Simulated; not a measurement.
# Rb2Pd: from a guess to a relaxed structure

The task: take a trial cell of Rb2Pd to zero force and stress.

Program: an electronic-structure code. Level of theory: DFT PBE, scalar-relativistic, plane waves, PAW. These are calculated values, not measurements.

### Step 1. The system as given

It takes space group P4/mmm (No. 123, tetragonal). Conventional cell: a = 3.181 Å, b = 3.181 Å, c = 9.904 Å, α = 90.00°, β = 90.00°, γ = 90.00°. Rb (site symmetry 4mm) is surrounded by 4 Rb at 3.18 Å. Pd (site symmetry 4/mmm) has 4 Pd at 3.18 Å as nearest neighbours.

As a file:

```cif
data_structure
_symmetry_space_group_name_H-M 'P4/mmm'
_symmetry_Int_Tables_number 123
_cell_length_a 3.1805
_cell_length_b 3.1805
_cell_length_c 9.9043
_cell_angle_alpha 90.000
_cell_angle_beta 90.000
_cell_angle_gamma 90.000
_cell_volume 100.19
loop_
_atom_site_label
_atom_site_type_symbol
_atom_site_symmetry_multiplicity
_atom_site_Wyckoff_symbol
_atom_site_fract_x
_atom_site_fract_y
_atom_site_fract_z
_atom_site_occupancy
Rb1 Rb 2 g 0.00000 0.00000 0.29985 1
Pd1 Pd 1 c 0.50000 0.50000 0.00000 1
```

The cell is invented: random cell by space group and Wyckoff sites (P4/mmm, No. 123). Its size is a rough estimate.

### Step 2. A first look at the guess

input.yaml reads:

```yaml
crystal:
  lattice:
    - [3.18051408, 0.0, 0.0]
    - [0.0, 3.18051408, 0.0]
    - [0.0, 0.0, 9.90431358]
  atoms:
    - { symbol: Rb, position: [0.0, 0.0, 0.29984915] }
    - { symbol: Rb, position: [0.0, 0.0, 0.70015085] }
    - { symbol: Pd, position: [0.5, 0.5, 0.0] }
basis:
  ecutwfc: 420
kpoints:
  mp_grid: { grid: [6, 6, 2] }
hamiltonian:
  xc: pbe
scf:
  occupations: { method: gaussian, width: 0.1 }
  lower_state_search: "off"
output:
  forces: true
  stress: true
  eigenvalues: true
```

Run with:

```
$ dft run input.yaml --threads 1 --pin off --max-ram 2560MiB --backend cpu --events-out ev --progress --plain --runs-dir out
```

What it wrote, cut to the lines that bear on the results:

```text
Warning: RAYON_NUM_THREADS=1 ignored (pool sized by the plan → 1); use --threads N
[...]
Pseudopotentials: kind: paw
Pseudopotential: Rb, paw, valence charge 9, recommended cutoff 420 eV (normal), Rb.paw
Pseudopotential: Pd, paw, valence charge 18, recommended cutoff 420 eV (normal), Pd.paw
Functional definition: PBE
[...]
Crystal: 3 atoms, lattice volume = 100.189 Å³
Basis set: ecut = 420 eV, 1969 PW (Γ), exchange–correlation on 48×48×144 points (8 copies of the dense FFT grid, shifted against one another)
Bands: 22, of which v1, the nominal top of the filled ones, is band 18 counted from 1 (17 counted from 0)
Symmetry: 16 space group operations
Space group: P4/mmm (ITA 123), of the structure as read, at distance tolerance 4.6e-5 Å
[...]
SCF iter  10: F=-13505.385712 eV  HF=-13505.385712 eV  |F-HF|=2.82e-8  |Δ(HF+E_count)|=   1.07e-7  Δρ=2.07e-6  dr2=3.42e-8  ethr=2.78e-10  ⟨swp⟩=4.0  Hψ=1763  notcnv=0
[...]
SCF converged after 10 iterations
Free energy (F): -13505.385712 eV
[...]
E sigma→0 (E₀):  -13505.379146 eV
Entropy (-TS):   -0.013132 eV (-4.377 meV/atom)
Fermi energy:    7.933594 eV
[...]
--- Forces (eV/Å), atoms counted from 1 ---
  atom   1  Rb     0.00000000     0.00000000    -0.92752963
  atom   2  Rb     0.00000000     0.00000000     0.92752963
  atom   3  Pd     0.00000000    -0.00000000     0.00000000
[...]
--- Stress (GPa, compression-positive) ---
        5.623729       0.000000       0.000000
        0.000000       5.623729       0.000000
        0.000000       0.000000      -4.276397
  P = ⅓ Tr σ = 2.3237 GPa (23.237 kbar)
--- Band table (eV; the first three rows and the last of 20) ---
[... band rows left out ...]
[...]
```

Wall time 1.9 s (1 thread of Intel Xeon Platinum 8488C (Sapphire Rapids), shared host); peak memory 0.38 GiB.

Read-out: pressure 2.3 GPa, largest force 0.93 eV/Å, gap on this mesh none (metal). A cheap, loose relaxation comes first.

### Step 3. Coarse relaxation

Changes to input.yaml since step 2:

```diff
@@ -22 +22,6 @@
   eigenvalues: true
+relax:
+  adjacent_minimum: "off"
+  f_tol: 0.04
+  max_steps: 70
+  cell: { stress_tol: 0.4 }
```

Run with:

```
$ dft run input.yaml --threads 1 --pin off --max-ram 2560MiB --backend cpu --events-out ev --progress --plain --runs-dir out
```

What it wrote:

```text
Warning: RAYON_NUM_THREADS=1 ignored (pool sized by the plan → 1); use --threads N
Engine: dft, x86_64-unknown-linux-gnu
Pseudopotentials: kind: paw
Pseudopotential: Rb, paw, valence charge 9, recommended cutoff 420 eV (normal), Rb.paw
Pseudopotential: Pd, paw, valence charge 18, recommended cutoff 420 eV (normal), Pd.paw
Functional definition: PBE
  parameter kappa = 0.804
  parameter beta = 0.06672455060314922
  exchange = pbe_x(kappa = kappa, mu = beta*pi^2/3)
  correlation = pbe_c(beta = beta)
Crystal: 3 atoms, lattice volume = 100.189 Å³
Basis set: ecut = 420 eV, 1969 PW (Γ), exchange–correlation on 48×48×144 points (8 copies of the dense FFT grid, shifted against one another)
Bands: 22, of which v1, the nominal top of the filled ones, is band 18 counted from 1 (17 counted from 0)
Symmetry: 16 space group operations
Space group: P4/mmm (ITA 123), of the structure as read, at distance tolerance 4.6e-5 Å
k-points: 20 of 72
Non-local potential: Rb, projectors of the file, l = 0: 3, l = 1: 2, l = 2: 2
Non-local potential: Pd, projectors of the file, l = 0: 2, l = 1: 2, l = 2: 2, l = 3: 1
PAW form: soft (Blöchl's): semilocal exchange-correlation on the pseudo side does not see the compensation charge
PAW one-centre angular grid: Rb, 110 points (default); XC on 64 Gauss nodes
PAW one-centre angular grid: Pd, 590 points (default); XC on 64 Gauss nodes
Initial density: superposition of atomic densities (neutral atoms: chi_scale 0, normalization atom), corrected by the library's trained network
Initial wavefunctions: pseudopotential atomic-orbital guess
Functional: x = pbe(κ = 0.804, μ = 0.2195149727645171), c = pbe(β = 0.06672455060314922)
SCF iter   1: F=—  HF=-13505.448987 eV  |F-HF|=—  |Δ(HF+E_count)|=         —  Δρ=1.20e-2  dr2=6.98e-1  ethr=1.77e-3  ⟨swp⟩=6.5  Hψ=2195  notcnv=0
preconditioner: auto → Kerker (q_TF=auto, 2.300 Å⁻¹)  [metal: Δε(μ)=0.059 eV  Ē_g=9.194 eV  σ=0.100 eV  W_gap=0.31  n_scr=18 (ndim 8)  ℏωp=18.2 eV  f_vac=0.000  D(μ)=1.30/eV (n_scr^D=4)]
SCF iter   2: F=—  HF=-13505.408661 eV  |F-HF|=—  |Δ(HF+E_count)|=   4.03e-2  Δρ=8.62e-3  dr2=1.02e-1  ethr=1.77e-3  ⟨swp⟩=1.6  Hψ=623  notcnv=0
SCF iter   3: F=—  HF=-13505.396455 eV  |F-HF|=—  |Δ(HF+E_count)|=   1.22e-2  Δρ=3.15e-3  dr2=7.09e-2  ethr=2.82e-4  ⟨swp⟩=1.9  Hψ=518  notcnv=0
SCF iter   4: F=—  HF=-13505.388180 eV  |F-HF|=—  |Δ(HF+E_count)|=   8.28e-3  Δρ=1.71e-3  dr2=2.05e-2  ethr=1.97e-4  ⟨swp⟩=1.1  Hψ=441  notcnv=0
SCF iter   5: F=—  HF=-13505.385731 eV  |F-HF|=—  |Δ(HF+E_count)|=   2.45e-3  Δρ=7.25e-4  dr2=4.40e-4  ethr=5.70e-5  ⟨swp⟩=1.4  Hψ=456  notcnv=0
SCF iter   6: F=—  HF=-13505.385886 eV  |F-HF|=—  |Δ(HF+E_count)|=   1.55e-4  Δρ=3.40e-4  dr2=1.16e-3  ethr=1.22e-6  ⟨swp⟩=2.8  Hψ=814  notcnv=0
SCF iter   7: F=—  HF=-13505.385783 eV  |F-HF|=—  |Δ(HF+E_count)|=   1.03e-4  Δρ=1.40e-4  dr2=3.02e-5  ethr=1.22e-6  ⟨swp⟩=2.0  Hψ=506  notcnv=0
SCF iter   8: F=—  HF=-13505.385713 eV  |F-HF|=—  |Δ(HF+E_count)|=   7.01e-5  Δρ=3.39e-5  dr2=9.69e-6  ethr=8.40e-8  ⟨swp⟩=2.2  Hψ=628  notcnv=0
SCF iter   9: F=—  HF=-13505.385712 eV  |F-HF|=—  |Δ(HF+E_count)|=   4.73e-7  Δρ=1.41e-5  dr2=1.23e-6  ethr=2.69e-8  ⟨swp⟩=1.1  Hψ=441  notcnv=0
SCF iter  10: F=-13505.385712 eV  HF=-13505.385712 eV  |F-HF|=2.90e-8  |Δ(HF+E_count)|=   1.07e-7  Δρ=2.08e-6  dr2=3.50e-8  ethr=2.78e-10  ⟨swp⟩=4.0  Hψ=1764  notcnv=0
SCF 1 converged in 10 iterations: F = -13505.385712 eV  dr2 = 3.50e-8
relax step   1: F+E_penalty+E_count = -13505.38571202 eV  Δ(F+E_penalty+E_count) = +0.000e0 eV  max|allowed force component| = 9.275e-1 eV/Å  Δτ_max = 0.0000 Å  P = +2.324 GPa  Ω = 100.189 Å³  (10 SCF iters, dr2 threshold 1.00e-7 eV, accepted)
Crystal: 3 atoms, lattice volume = 104.970 Å³
Basis set: ecut = 420 eV, 2073 PW (Γ), exchange–correlation on 48×48×144 points (8 copies of the dense FFT grid, shifted against one another)
Initial density: handed on by an earlier stage of this run
Initial wavefunctions: those handed on with the density
SCF iter   1: F=—  HF=-13506.380177 eV  |F-HF|=—  |Δ(HF+E_count)|=         —  Δρ=2.00e-2  dr2=3.38e0  ethr=3.10e-3  ⟨swp⟩=6.2  Hψ=2332  notcnv=0
preconditioner: auto → Resta (q_TF=auto, 2.283 Å⁻¹)  ε∞=4.5  [insulator: Δε(μ)=0.147 eV  Ē_g=9.450 eV  σ=0.100 eV  W_gap=0.53  n_scr=18 (ndim 8)  ℏωp=17.8 eV  f_vac=0.000  D(μ)=0.85/eV (n_scr^D=2)  ε∞_Penn≈4.5]
SCF iter   2: F=—  HF=-13506.031153 eV  |F-HF|=—  |Δ(HF+E_count)|=   3.49e-1  Δρ=2.37e-2  dr2=9.77e-1  ethr=3.10e-3  ⟨swp⟩=3.1  Hψ=842  notcnv=0  defer=2
preconditioner: auto → Kerker (q_TF=auto, 2.283 Å⁻¹)  [metal: Δε(μ)=0.093 eV  Ē_g=8.974 eV  σ=0.100 eV  W_gap=0.45  n_scr=18 (ndim 8)  ℏωp=17.8 eV  f_vac=0.000  D(μ)=2.70/eV (n_scr^D=18)]
SCF iter   3: F=—  HF=-13505.949341 eV  |F-HF|=—  |Δ(HF+E_count)|=   8.18e-2  Δρ=3.82e-3  dr2=1.20e-1  ethr=2.71e-3  ⟨swp⟩=1.9  Hψ=613  notcnv=0  defer=2
SCF iter   4: F=—  HF=-13505.931842 eV  |F-HF|=—  |Δ(HF+E_count)|=   1.75e-2  Δρ=2.56e-3  dr2=9.49e-3  ethr=3.34e-4  ⟨swp⟩=1.9  Hψ=526  notcnv=0  defer=2
SCF iter   5: F=—  HF=-13505.930122 eV  |F-HF|=—  |Δ(HF+E_count)|=   1.72e-3  Δρ=1.03e-3  dr2=1.71e-3  ethr=2.64e-5  ⟨swp⟩=2.1  Hψ=600  notcnv=0  defer=2
SCF iter   6: F=—  HF=-13505.929959 eV  |F-HF|=—  |Δ(HF+E_count)|=   1.63e-4  Δρ=2.60e-4  dr2=2.24e-4  ethr=4.75e-6  ⟨swp⟩=1.9  Hψ=482  notcnv=0  defer=2
SCF iter   7: F=—  HF=-13505.929863 eV  |F-HF|=—  |Δ(HF+E_count)|=   9.62e-5  Δρ=9.69e-5  dr2=4.11e-5  ethr=6.21e-7  ⟨swp⟩=2.0  Hψ=520  notcnv=0  defer=2
SCF iter   8: F=—  HF=-13505.929860 eV  |F-HF|=—  |Δ(HF+E_count)|=   2.51e-6  Δρ=2.48e-5  dr2=1.79e-6  ethr=1.14e-7  ⟨swp⟩=1.9  Hψ=534  notcnv=0  defer=2
SCF iter   9: F=—  HF=-13505.929860 eV  |F-HF|=—  |Δ(HF+E_count)|=   1.56e-8  Δρ=1.73e-5  dr2=5.30e-7  ethr=8.33e-10  ⟨swp⟩=7.5  Hψ=2134  notcnv=0
SCF iter  10: F=-13505.929860 eV  HF=-13505.929860 eV  |F-HF|=1.94e-7  |Δ(HF+E_count)|=   2.85e-8  Δρ=9.08e-6  dr2=2.12e-7  ethr=8.33e-10  ⟨swp⟩=4.0  Hψ=1467  notcnv=0
SCF 2 converged in 10 iterations: F = -13505.929860 eV  dr2 = 2.12e-7
relax step   2: F+E_penalty+E_count = -13505.92985996 eV  Δ(F+E_penalty+E_count) = -5.441e-1 eV  max|allowed force component| = 6.452e-1 eV/Å  Δτ_max = 0.1950 Å  P = +1.785 GPa  Ω = 104.970 Å³  energy of the carried Pulay correction = -3.052e-4 eV  (10 SCF iters, dr2 threshold 3.00e-7 eV, accepted)
Crystal: 3 atoms, lattice volume = 109.950 Å³
Basis set: ecut = 420 eV, 2163 PW (Γ), exchange–correlation on 48×48×144 points (8 copies of the dense FFT grid, shifted against one another)
SCF iter   1: F=—  HF=-13506.741012 eV  |F-HF|=—  |Δ(HF+E_count)|=         —  Δρ=1.85e-2  dr2=2.63e0  ethr=3.10e-3  ⟨swp⟩=6.4  Hψ=2223  notcnv=0
preconditioner: auto → Kerker (q_TF=auto, 2.265 Å⁻¹)  [metal: Δε(μ)=0.035 eV  Ē_g=9.423 eV  σ=0.100 eV  W_gap=0.20  n_scr=18 (ndim 8)  ℏωp=17.3 eV  f_vac=0.000  D(μ)=2.48/eV (n_scr^D=18)]
SCF iter   2: F=—  HF=-13506.552916 eV  |F-HF|=—  |Δ(HF+E_count)|=   1.88e-1  Δρ=1.06e-2  dr2=8.34e-1  ethr=3.10e-3  ⟨swp⟩=2.0  Hψ=680  notcnv=0
preconditioner: auto → Resta (q_TF=auto, 2.265 Å⁻¹)  ε∞=4.5  [insulator: Δε(μ)=0.186 eV  Ē_g=9.216 eV  σ=0.100 eV  W_gap=0.77  n_scr=18 (ndim 8)  ℏωp=17.3 eV  f_vac=0.000  D(μ)=0.95/eV (n_scr^D=2)  ε∞_Penn≈4.5]
SCF iter   3: F=—  HF=-13506.396510 eV  |F-HF|=—  |Δ(HF+E_count)|=   1.56e-1  Δρ=4.54e-3  dr2=1.64e-1  ethr=2.32e-3  ⟨swp⟩=3.1  Hψ=735  notcnv=0
SCF iter   4: F=—  HF=-13506.382133 eV  |F-HF|=—  |Δ(HF+E_count)|=   1.44e-2  Δρ=2.62e-3  dr2=4.91e-2  ethr=4.54e-4  ⟨swp⟩=2.2  Hψ=571  notcnv=0
SCF iter   5: F=—  HF=-13506.378430 eV  |F-HF|=—  |Δ(HF+E_count)|=   3.70e-3  Δρ=5.94e-4  dr2=2.60e-3  ethr=1.36e-4  ⟨swp⟩=1.1  Hψ=475  notcnv=0
SCF iter   6: F=—  HF=-13506.378250 eV  |F-HF|=—  |Δ(HF+E_count)|=   1.80e-4  Δρ=3.88e-4  dr2=1.41e-3  ethr=7.23e-6  ⟨swp⟩=1.1  Hψ=450  notcnv=0
SCF iter   7: F=—  HF=-13506.378139 eV  |F-HF|=—  |Δ(HF+E_count)|=   1.12e-4  Δρ=1.49e-4  dr2=2.63e-4  ethr=3.93e-6  ⟨swp⟩=1.0  Hψ=440  notcnv=0
SCF iter   8: F=—  HF=-13506.378085 eV  |F-HF|=—  |Δ(HF+E_count)|=   5.34e-5  Δρ=1.82e-5  dr2=1.23e-6  ethr=7.30e-7  ⟨swp⟩=1.1  Hψ=441  notcnv=0
SCF iter   9: F=—  HF=-13506.378085 eV  |F-HF|=—  |Δ(HF+E_count)|=   7.69e-8  Δρ=1.08e-5  dr2=8.09e-7  ethr=8.33e-10  ⟨swp⟩=7.0  Hψ=2131  notcnv=0
SCF iter  10: F=-13506.378085 eV  HF=-13506.378085 eV  |F-HF|=8.68e-8  |Δ(HF+E_count)|=   5.87e-8  Δρ=3.72e-6  dr2=9.92e-8  ethr=8.33e-10  ⟨swp⟩=3.0  Hψ=1433  notcnv=0
SCF 3 converged in 10 iterations: F = -13506.378085 eV  dr2 = 9.92e-8
relax step   3: F+E_penalty+E_count = -13506.37808502 eV  Δ(F+E_penalty+E_count) = -4.482e-1 eV  max|allowed force component| = 3.609e-1 eV/Å  Δτ_max = 0.1950 Å  P = +1.693 GPa  Ω = 109.950 Å³  energy of the carried Pulay correction = -6.085e-4 eV  (10 SCF iters, dr2 threshold 3.00e-7 eV, accepted)
[... from here on, the SCF cycles and remarks between the steps are left out ...]
relax step   4: F+E_penalty+E_count = -13506.63362216 eV  Δ(F+E_penalty+E_count) = -2.555e-1 eV  max|allowed force component| = 1.001e-1 eV/Å  Δτ_max = 0.1752 Å  P = +1.436 GPa  Ω = 117.260 Å³  energy of the carried Pulay correction = -1.029e-3 eV  (8 SCF iters, dr2 threshold 3.00e-7 eV, accepted)
relax step   5: F+E_penalty+E_count = -13506.72355880 eV  Δ(F+E_penalty+E_count) = -8.994e-2 eV  max|allowed force component| = 2.324e-2 eV/Å  Δτ_max = 0.1296 Å  P = +0.521 GPa  Ω = 127.252 Å³  energy of the carried Pulay correction = -1.560e-3 eV  (10 SCF iters, dr2 threshold 3.00e-7 eV, accepted)
relax step   6: F+E_penalty+E_count = -13506.72958520 eV  Δ(F+E_penalty+E_count) = -6.026e-3 eV  max|allowed force component| = 3.107e-3 eV/Å  Δτ_max = 0.0273 Å  P = -0.003 GPa  Ω = 131.330 Å³  energy of the carried Pulay correction = -1.763e-3 eV  (7 SCF iters, dr2 threshold 3.00e-7 eV, accepted)
relax step   7: F+E_penalty+E_count = -13506.80365030 eV  Δ(F+E_penalty+E_count) = -7.407e-2 eV  max|allowed force component| = 3.965e-3 eV/Å  Δτ_max = 0.0000 Å  P = +0.936 GPa  Ω = 131.330 Å³  stress off target by 1.30e0 GPa  SCF on the basis re-selected at this cell (its energy is not comparable with the rows above)  (8 SCF iters)
relax step   8: F+E_penalty+E_count = -13506.85847731 eV  Δ(F+E_penalty+E_count) = -5.483e-2 eV  max|allowed force component| = 5.168e-2 eV/Å  Δτ_max = 0.0540 Å  P = +0.483 GPa  Ω = 140.012 Å³  energy of the carried Pulay correction = -6.274e-4 eV  (10 SCF iters, dr2 threshold 3.00e-7 eV, accepted)
relax step   9: F+E_penalty+E_count = -13506.90638669 eV  Δ(F+E_penalty+E_count) = -4.791e-2 eV  max|allowed force component| = 3.182e-2 eV/Å  Δτ_max = 0.0979 Å  P = +0.188 GPa  Ω = 150.668 Å³  energy of the carried Pulay correction = -1.774e-3 eV  (10 SCF iters, dr2 threshold 3.00e-7 eV, accepted)
relax step  10: F+E_penalty+E_count = -13506.91607327 eV  Δ(F+E_penalty+E_count) = -9.687e-3 eV  max|allowed force component| = 2.924e-2 eV/Å  Δτ_max = 0.0892 Å  P = -0.101 GPa  Ω = 160.347 Å³  energy of the carried Pulay correction = -2.709e-3 eV  (11 SCF iters, accepted)
relax step  11: F+E_penalty+E_count = -13506.91864476 eV  Δ(F+E_penalty+E_count) = -2.571e-3 eV  max|allowed force component| = 1.970e-2 eV/Å  Δτ_max = 0.0523 Å  P = -0.069 GPa  Ω = 156.837 Å³  energy of the carried Pulay correction = -2.381e-3 eV  (9 SCF iters, accepted)
Basis set: ecut = 420 eV, 3039 PW (Γ), exchange–correlation on 60×60×128 points (8 copies of the dense FFT grid, shifted against one another)
iter 1 solved again at ethr=6.15e-7 eV; its pass at ethr=3.10e-3 eV (dr2=2.21e-4 eV) is discarded
SCF iter   1: F=—  HF=-13506.922250 eV  |F-HF|=—  |Δ(HF+E_count)|=         —  Δρ=2.94e-4  dr2=2.65e-5  ethr=6.15e-7  ⟨swp⟩=3.4  Hψ=3347  notcnv=0
preconditioner: auto → LDOS  [metal: Δε(μ)=0.058 eV  Ē_g=8.583 eV  σ=0.100 eV  W_gap=0.31  n_scr=30 (ndim 8)  ℏωp=14.5 eV  f_vac=0.301  D(μ)=3.26/eV (n_scr^D=16)  β→1.0]
SCF iter   2: F=—  HF=-13506.923296 eV  |F-HF|=—  |Δ(HF+E_count)|=   1.05e-3  Δρ=2.09e-4  dr2=7.85e-5  ethr=7.36e-8  ⟨swp⟩=2.0  Hψ=806  notcnv=0
SCF iter   3: F=—  HF=-13506.923284 eV  |F-HF|=—  |Δ(HF+E_count)|=   1.20e-5  Δρ=7.41e-5  dr2=9.69e-6  ethr=7.36e-8  ⟨swp⟩=2.0  Hψ=801  notcnv=0
SCF iter   4: F=—  HF=-13506.923291 eV  |F-HF|=—  |Δ(HF+E_count)|=   7.27e-6  Δρ=9.48e-6  dr2=1.36e-7  ethr=2.69e-8  ⟨swp⟩=2.0  Hψ=544  notcnv=0
SCF iter   5: F=—  HF=-13506.923285 eV  |F-HF|=—  |Δ(HF+E_count)|=   6.17e-6  Δρ=1.87e-6  dr2=2.18e-8  ethr=3.77e-10  ⟨swp⟩=2.0  Hψ=779  notcnv=0
SCF iter   6: F=—  HF=-13506.923285 eV  |F-HF|=—  |Δ(HF+E_count)|=   1.36e-9  Δρ=1.04e-6  dr2=2.09e-9  ethr=6.05e-11  ⟨swp⟩=2.6  Hψ=625  notcnv=0
SCF iter   7: F=-13506.923285 eV  HF=-13506.923285 eV  |F-HF|=1.46e-11  |Δ(HF+E_count)|=  6.18e-11  Δρ=1.47e-7  dr2=5.49e-11  ethr=5.33e-12  ⟨swp⟩=4.0  Hψ=1366  notcnv=0
SCF 12 converged in 7 iterations: F = -13506.923285 eV  dr2 = 5.49e-11
relax step  12: F+E_penalty+E_count = -13506.92328470 eV  Δ(F+E_penalty+E_count) = -4.640e-3 eV  max|allowed force component| = 1.991e-2 eV/Å  Δτ_max = 0.0000 Å  P = -0.003 GPa  Ω = 156.837 Å³  stress off target by 1.42e-1 GPa  SCF on the basis re-selected at this cell (its energy is not comparable with the rows above)  (7 SCF iters)
basis re-selected at this cell: Δ(F+E_penalty+E_count) = -4.640e-3 eV, ΔP = +0.067 GPa vs the last step (what re-selecting the basis moved, of the pressure what is left beyond the Pulay correction that the steps carried, after the strain that the cell walked since its last selection, with what the two solves' SCF thresholds leave and, on support functions, any second-order correction that the steps lacked; it is no measure of the basis error at this ecutwfc). The dense FFT grid was sized anew with the basis: this SCF ran on 30×30×64 points, the steps before it on 27×27×64, so part of this shift can come from that change (see relax.cell in the input reference). This SCF's stress stands 1.42e-1 GPa from its target on what of the cell is left free (relax.cell.stress_tol is 4.00e-1 GPa) and its largest allowed force component is 1.99e-2 eV/Å (relax.f_tol is 4.00e-2 eV/Å): within both
SCF converged after 7 iterations
Free energy (F): -13506.923285 eV
Harris-Foulkes:  -13506.923285 eV  (|F-HF|=1.46e-11)
Internal energy: -13506.906967 eV  (E = F + TS)
E sigma→0 (E₀):  -13506.915126 eV
Entropy (-TS):   -0.016318 eV (-5.439 meV/atom)
Fermi energy:    4.224481 eV
--- Per-component energies (eV) ---
  E_band       = -578.618447
  E_kinetic    = 902.966382
  E_local      = -6309.238579  (includes V_loc(G=0)·N_el)
  E_nonlocal   = 565.562116
  E_hartree    = 2576.507629
  E_xc         = -428.477881
  E_vxc        = -483.373592  (∫ρ·V_xc dr)
  E_paw        = -8988.589659  (= ΣΔE_a)
  E_vpaw       = -407.550847  (= ΣTr[D̂ρ^β])
  E_aug_tail   = 0.000205  (compensation charges beyond the density's cutoff)
  E_ewald      = -1825.637181
  E_smearing   = -0.016318  (= −TS)
  E_closure    = -0.000000  (closes the sum)
  Σ components = -13506.923285   (vs F -13506.923285, Δ=0.00e0)
--- Forces (eV/Å), atoms counted from 1 ---
  atom   1  Rb    -0.00000000     0.00000000    -0.01990561
  atom   2  Rb     0.00000000     0.00000000     0.01990561
  atom   3  Pd    -0.00000000    -0.00000000     0.00000000
  max |Σ_I F_I| component: 3.47e-18 eV/Å
--- Stress (GPa, compression-positive) ---
        0.067288      -0.000000      -0.000000
       -0.000000       0.067288      -0.000000
       -0.000000      -0.000000      -0.142240
  P = ⅓ Tr σ = -0.0026 GPa (-0.026 kbar)
--- Band table (eV; the first three rows and the last of 20) ---
  k-point 0: bands = ["-78.5755", "-44.3743", "-44.3448", "-44.3448", "-23.8572", "-23.8311", "-8.2180", "-7.8554", "-7.8241", "-7.8241", "-7.7897", "-7.7897", "1.7423", "2.5840", "2.7397", "3.0636", "3.0636", "3.1114", "4.1642", "4.2396", "7.8402", "7.8568"]
  k-point 1: bands = ["-78.5755", "-44.3743", "-44.3448", "-44.3448", "-23.8568", "-23.8315", "-8.1987", "-7.8775", "-7.8230", "-7.8230", "-7.7908", "-7.7908", "1.9432", "2.5843", "2.7568", "3.0635", "3.0635", "3.0881", "3.1114", "5.7650", "7.0564", "7.7957"]
  k-point 2: bands = ["-78.5755", "-44.3743", "-44.3450", "-44.3447", "-23.8528", "-23.8269", "-8.2038", "-7.9117", "-7.8685", "-7.8473", "-7.8177", "-7.7815", "2.0543", "2.6472", "2.7965", "2.9435", "3.0442", "3.0730", "4.3470", "4.6205", "7.5657", "7.8050"]
  k-point 19: bands = ["-78.5755", "-44.3742", "-44.3457", "-44.3457", "-23.8226", "-23.7984", "-8.1081", "-8.0960", "-8.0960", "-8.0540", "-8.0540", "-7.8111", "2.7827", "2.8766", "2.9067", "2.9067", "3.3679", "4.5700", "5.5799", "6.1300", "6.1300", "7.0748"]
--- Relaxed structure (10 steps of the walk, 10 accepted, 2 SCFs on fresh bases) ---
  F+E_penalty+E_count = -13506.92328470 eV   max|allowed force component| = 1.991e-2 eV/Å   (the final SCF, on the basis selected at the relaxed cell)
  cell:  # Å, volume = 156.8371 Å³
    - [4.163172265367603, -1.0550866293365519e-33, 0.0]
    - [-4.2203465173462074e-33, 4.163172265367603, 0.0]
    - [0.0, 0.0, 9.048989641922097]
  atoms:
    - { symbol: Rb, position: [-2.4521234586880376e-35, 7.899425048788032e-36, 0.20789388903434153] }
    - { symbol: Rb, position: [2.7044319817684784e-35, -2.463950420707397e-38, 0.7921061109656586] }
    - { symbol: Pd, position: [0.49999999999999994, 0.49999999999999994, 0.0] }
```

Wall time 30 s (1 thread of Intel Xeon Platinum 8488C (Sapphire Rapids), shared host); peak memory 0.44 GiB.

The steps of the relaxation:

```
step  energy from step 1 (eV/cell)  largest force component (eV/Å)  pressure (GPa)  volume (Å³)
   1                        0.0000                          0.9275            2.32       100.19
   2                       -0.5441                          0.6452            1.78       104.97
   3                       -0.9924                          0.3609            1.69       109.95
   4                       -1.2479                          0.1001            1.44       117.26
   5                       -1.3378                          0.0232            0.52       127.25
   6                       -1.3439                          0.0031            0.00       131.33
   7                       -1.4179                          0.0040            0.94       131.33
   8                       -1.4728                          0.0517            0.48       140.01
   9                       -1.5207                          0.0318            0.19       150.67
  10                       -1.5304                          0.0292           -0.10       160.35
  11                       -1.5329                          0.0197           -0.07       156.84
  12                       -1.5376                          0.0199            0.00       156.84
```

Step 1 is the start. Steps 7, 12 each repeat the geometry before them on a plane-wave basis chosen anew, so the energy can jump there without any move.

|  | before | after | change |
| --- | --- | --- | --- |
| a (Å) | 3.181 | 4.163 | +30.9 % |
| b (Å) | 3.181 | 4.163 | +30.9 % |
| c (Å) | 9.904 | 9.049 | -8.6 % |
| volume (Å³/atom) | 33.40 | 52.28 | +56.5 % |
| shortest distance (Å) | 3.181 | 3.494 | +9.8 % |
| space group (0.01 Å) | P4/mmm | P4/mmm | same |

Forces and stress were held to the start's 16 operations: a distortion of lower symmetry was not tested.

(Part 1 of 2 ends here.)
